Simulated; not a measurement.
# LuHg: the cost of one run

Computed with an electronic-structure code (DFT PBE, scalar-relativistic, plane waves, PAW, unless a step's input says otherwise).

**1. The system as given**

Symmetry: Pm-3m, No. 221, cubic system. The conventional cell has a = 3.654 Å, b = 3.654 Å, c = 3.654 Å, α = 90.00°, β = 90.00°, γ = 90.00°. Around Lu (site symmetry m-3m) lie 8 Hg at 3.16 Å. Hg (site symmetry m-3m) is surrounded by 8 Lu at 3.16 Å.

Coordinates:

```xyz
2
Lattice="3.6536 0.0000 0.0000 0.0000 3.6536 0.0000 0.0000 0.0000 3.6536" Properties=species:S:1:pos:R:3 pbc="T T T"
Lu    1.8268    1.8268    1.8268
Hg    0.0000    0.0000    0.0000
```

This cell was relaxed beforehand with the same method: volume 24.39 Å³/atom, gap on the mesh none (metal).

**2. Relaxing with PBEsol**

The input, input.yaml:

```yaml
crystal:
  lattice:
    - [3.6536470684, 0.0, 0.0]
    - [0.0, 3.6536470684, 0.0]
    - [0.0, 0.0, 3.6536470684]
  atoms:
    - { symbol: Lu, position: [0.5, 0.5, 0.5] }
    - { symbol: Hg, position: [0.0, 0.0, 0.0] }
basis:
  ecutwfc: 420
kpoints:
  mp_grid: { grid: [12, 12, 12] }
hamiltonian:
  xc: pbesol
scf:
  occupations: { method: gaussian, width: 0.1 }
output:
  forces: true
  stress: true
  eigenvalues: true
relax:
  adjacent_minimum: "off"
  f_tol: 0.005
  max_steps: 50
  cell: { stress_tol: 0.05 }
```

Started as:

```console
$ dft run input.yaml --threads 1 --pin off --max-ram 2560MiB --backend cpu --events-out ev --progress --plain --runs-dir out
```

**Question.** How long does this run take on 1 thread of Arm Neoverse N1, shared host, and how much memory does it need?

About 69 s, with a peak of 0.4 GiB.
